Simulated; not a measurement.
Consider vertical energies of changing the electron count of C2H4SSi, SMILES [SiH3]C1=CS1 (unnamed code through its Python package).

`c2h4ssi.xyz`
```text
8

Si    0.09780    1.07850   -0.29710
C     0.11640   -0.49020    0.26440
C    -0.32890   -1.71740    0.26150
S     1.05770   -1.44070    1.35410
H    -1.01430    1.27880   -1.34960
H    -0.25000    2.11170    0.77230
H     1.34700    1.55320   -0.94440
H    -0.93360   -2.43100   -0.11700
```

The script, `ip_c2h4ssi.py`:
```python
import dft as az

SETTINGS = {
    "basis_set": "aug-cc-pVDZ",
    "functional": "PBE",
}


def energy_of(molecule, charge=0, unpaired=0):
    calc = (
        molecule.calculation()
        .basis(gaussian=SETTINGS["basis_set"])
        .functional(SETTINGS["functional"])
    )
    if charge:
        calc = calc.charge(charge)
    if unpaired:
        calc = calc.spin("collinear", total=unpaired)
    report = calc.run(threads=1, pin="off").report
    if report["published_state_doubts"]:
        print("  doubts:", report["published_state_doubts"])
    return report["free_energy_ev"]

molecule = az.Crystal.molecule_from_extxyz("c2h4ssi.xyz")

parent = energy_of(molecule, 0, 0)
cation = energy_of(molecule, 1, 1)
print(f"E(N)   = {parent:.5f} eV")
print(f"E(N-1) = {cation:.5f} eV  (1 unpaired)")
print(f"vertical ionisation energy {cation - parent:.3f} eV")
```

What does it cost to change the electron count at this fixed geometry?

At this unrelaxed geometry removing an electron costs 7.79 eV.

What the script printed:

```console
$ python ip_c2h4ssi.py
E(N)   = -20837.10873 eV
E(N-1) = -20829.31516 eV  (1 unpaired)
vertical ionisation energy 7.794 eV
```

Total energies depend on the basis set; only differences at equal settings carry meaning. The geometry is a force-field or estimated start, not a minimum of this method, and the basis set is short of its limit. All parts are taken at fixed geometry, without zero-point energy. At an unrelaxed start these energies can be a whole eV from those at the minimum, and a small affinity can change sign. Finished in 13 s on 1 thread of Intel(R) Xeon(R) Platinum 8259CL CPU @ 2.50GHz (Skylake/Cascade Lake), on a shared host, peak memory 0.29 GiB.
